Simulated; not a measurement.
# Li2ICl: the cost of one run

The runs shown are made with an electronic-structure code. PBE orbitals, norm-conserving pseudopotentials, plane waves. No spin polarisation and no zero-point or thermal motion; the cell was built from a prototype and may be hypothetical.

## Step 1: The cell

The cell was relaxed beforehand with r2SCAN; volume changes: +0 %, -5 %, +5 %, -10 %, +10 %.

Space group R-3m (No. 166), trigonal; a = 3.982 Å, c = 19.273 Å in the conventional setting, 22.06 Å³ an atom. Cl has 6 Li at 2.70 Å; I has 6 Li at 2.92 Å; Li has 3 Cl at 2.70 Å and 3 I at 2.92 Å.

The structure in full:

```cif
data_structure
_symmetry_space_group_name_H-M 'P 1'
_symmetry_Int_Tables_number 1
_cell_length_a 6.8233
_cell_length_b 6.8233
_cell_length_c 6.8233
_cell_angle_alpha 33.933
_cell_angle_beta 33.933
_cell_angle_gamma 33.933
_cell_volume 88.23
loop_
_atom_site_label
_atom_site_type_symbol
_atom_site_fract_x
_atom_site_fract_y
_atom_site_fract_z
_atom_site_occupancy
Cl1 Cl 0.00000 0.00000 0.00000 1
I1 I 0.50000 0.50000 0.50000 1
Li1 Li 0.26024 0.26024 0.26024 1
Li2 Li 0.73976 0.73976 0.73976 1
```

## Step 2: The unscaled cell

input.yaml reads:

```yaml
crystal:
  lattice:
    - [1.9911310293, 1.1495800358, 6.4242248703]
    - [-1.9911310293, 1.1495800358, 6.4242248703]
    - [0.0, -2.2991600715, 6.4242248703]
  atoms:
    - { symbol: Cl, position: [1.0, 0.0, 0.0] }
    - { symbol: I, position: [0.5, 0.5, 0.5] }
    - { symbol: Li, position: [0.2602378189, 0.2602378189, 0.2602378189] }
    - { symbol: Li, position: [0.7397621811, 0.7397621811, 0.7397621811] }
kpoints:
  mp_grid: { grid: [4, 4, 4] }
hamiltonian:
  xc: pbe
  pseudopotentials: { kind: nc }
scf:
  occupations: { method: fixed }
output:
  rpa_energy:
    ecut_chi_ladder: [140, 157, 174, 193, 212]
    long_wavelength: optical_limit
basis:
  ecutwfc: 1034.032677
```

What time and memory should one allow on 1 × NVIDIA H100 80GB HBM3 with 2 threads of AMD EPYC 7R13 (Zen 3), shared host?

About 11 min, with a peak of 5.4 GiB on the host.
